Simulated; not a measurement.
# C2H4OSi (SMILES OC#C[SiH3]): SVWN5/cc-pVDZ

What is the vertical singlet–triplet gap of C2H4OSi at SVWN5/cc-pVDZ? 

Program for the calculation: unnamed code.

73 further runs of the same task are left out: 73 set aside as unsound or not needed. Runs told in other sessions of the task aren't counted.

## (1) The system as given

The species is C2H4OSi (8 atoms), meant as a singlet with charge 0. As SMILES, `OC#C[SiH3]`. The shape is that of a PBE0-D4/def2-TZVP optimisation.

Bond lengths: O1–C2 1.296 Å, C2–C3 1.208 Å, C3–Si4 1.808 Å, O1–H5 0.965 Å, Si4–H6 1.485 Å, Si4–H7 1.485 Å, Si4–H8 1.485 Å. Angles: O1–C2–C3 176.6°, C2–C3–Si4 179.5°, C2–O1–H5 110.6°, C3–Si4–H6 110.5°, C3–Si4–H7 109.4°, C3–Si4–H8 110.4°, H6–Si4–H7 108.9°, H6–Si4–H8 108.8°, H7–Si4–H8 108.9°.

## (2) The energy at SVWN5/cc-pVDZ

Contents of in.yaml:

```yaml
crystal:
  periodic: [false, false, false]
  atoms:
    - {symbol: O, position_ang: [2.579200, 0.927900, 0.488100]}
    - {symbol: C, position_ang: [1.380900, 0.489600, 0.263100]}
    - {symbol: C, position_ang: [0.263000, 0.053700, 0.119800]}
    - {symbol: Si, position_ang: [-1.409600, -0.594800, -0.108400]}
    - {symbol: H, position_ang: [2.920800, 1.394400, -0.284700]}
    - {symbol: H, position_ang: [-2.349500, 0.046300, 0.846200]}
    - {symbol: H, position_ang: [-1.863400, -0.311200, -1.494000]}
    - {symbol: H, position_ang: [-1.429300, -2.063000, 0.114200]}
basis:
  gaussian:
    orbitals: cc-pVDZ
hamiltonian:
  xc: {name: SVWN5}
accuracy: high
output: {orbitals: {seedname: orbitals}}
```

Started as:

```
$ dft run in.yaml --threads 1 --pin off --max-ram 2610MiB --events-out events.jsonl --progress --plain --runs-dir runs
```

The log of the run:

```text
Warning: RAYON_NUM_THREADS=1 ignored (pool sized by the plan → 1); use --threads N
Functional definition: SVWN5
  name "SVWN5"
  exchange = slater_x
  correlation = vwn5_c
1782 factors; integrals over basis functions are off by at most 3.8e-9 eV
mean field evaluation 1: about -11988.3943 eV, gradient 5.3e1 eV
mean field evaluation 2: about -11978.0961 eV, gradient 7.8e1 eV
mean field evaluation 4: about -11995.2597 eV, gradient 5.3e0 eV
mean field evaluation 8: about -11995.3210 eV, gradient 1.1e-1 eV
mean field evaluation 16: about -11995.3210 eV, gradient 7.2e-6 eV
mean field -11995.32100456 eV, -440.8199161971 hartree, gradient 9.2e-8 eV, S^2 0.000000; 0 other end points of the search recorded, 0 dependent functions left out
reference -11995.32100782 eV, -440.8199163169 hartree; 19, 19 occupied and 61, 61 virtual orbitals, 1782 factors
Total energy: -11995.32100782 eV, -440.8199163169 hartree
```

It took 3.3 s on 1 thread of Arm Neoverse V1, shared host; peak memory 0.19 GiB.

## (3) The triplet, same level

Contents of run.yaml:

```yaml
crystal:
  periodic: [false, false, false]
  atoms:
    - {symbol: O, position_ang: [2.579200, 0.927900, 0.488100]}
    - {symbol: C, position_ang: [1.380900, 0.489600, 0.263100]}
    - {symbol: C, position_ang: [0.263000, 0.053700, 0.119800]}
    - {symbol: Si, position_ang: [-1.409600, -0.594800, -0.108400]}
    - {symbol: H, position_ang: [2.920800, 1.394400, -0.284700]}
    - {symbol: H, position_ang: [-2.349500, 0.046300, 0.846200]}
    - {symbol: H, position_ang: [-1.863400, -0.311200, -1.494000]}
    - {symbol: H, position_ang: [-1.429300, -2.063000, 0.114200]}
basis:
  gaussian:
    orbitals: cc-pVDZ
magnetization:
  spin_polarized: true
  initial_magnetization: 2
hamiltonian:
  xc: {name: SVWN5}
accuracy: high
output: {orbitals: {seedname: orbitals}}
```

Started as:

```
$ dft run run.yaml --threads 1 --pin off --max-ram 2610MiB --events-out events.jsonl --progress --plain --runs-dir runs
```

The log of the run:

```text
Warning: RAYON_NUM_THREADS=1 ignored (pool sized by the plan → 1); use --threads N
[... 4 set-up lines as earlier in the session ...]
1782 factors; integrals over basis functions are off by at most 3.8e-9 eV
mean field evaluation 1: about -11981.6368 eV, gradient 3.8e1 eV
mean field evaluation 2: about -11957.5060 eV, gradient 6.8e1 eV
mean field evaluation 4: about -11987.7955 eV, gradient 1.9e1 eV
mean field evaluation 8: about -11989.9216 eV, gradient 4.9e-1 eV
mean field evaluation 16: about -11989.9491 eV, gradient 8.1e-1 eV
mean field evaluation 32: about -11986.8240 eV, gradient 1.1e1 eV
mean field evaluation 64: about -11989.3819 eV, gradient 2.3e0 eV
mean field -11989.95784469 eV, -440.6228237071 hartree, gradient 2.2e-8 eV, S^2 2.002003; 8 other end points of the search recorded, 0 dependent functions left out
reference -11989.95784800 eV, -440.6228238285 hartree; 20, 18 occupied and 60, 62 virtual orbitals, 1782 factors
Total energy: -11989.95784800 eV, -440.6228238285 hartree
```

It took 10 s on 1 thread of Arm Neoverse V1, shared host; peak memory 0.24 GiB.

## (4) Results

Level: SVWN5/cc-pVDZ.

| quantity | value |
| --- | --- |
| singlet: total energy | -440.81992 Eh |
| singlet: HOMO energy | -5.94 eV |
| singlet: LUMO energy | -0.56 eV |
| singlet: HOMO–LUMO gap | 5.38 eV |
| triplet: total energy | -440.62282 Eh |
| triplet: HOMO energy (highest over α and β) | -1.19 eV |
| triplet: ⟨S²⟩ | 2.002 |
| vertical energy of the triplet above the singlet | 5.363 eV |

At this shape the triplet lies 5.36 eV (517 kJ/mol) above the singlet.
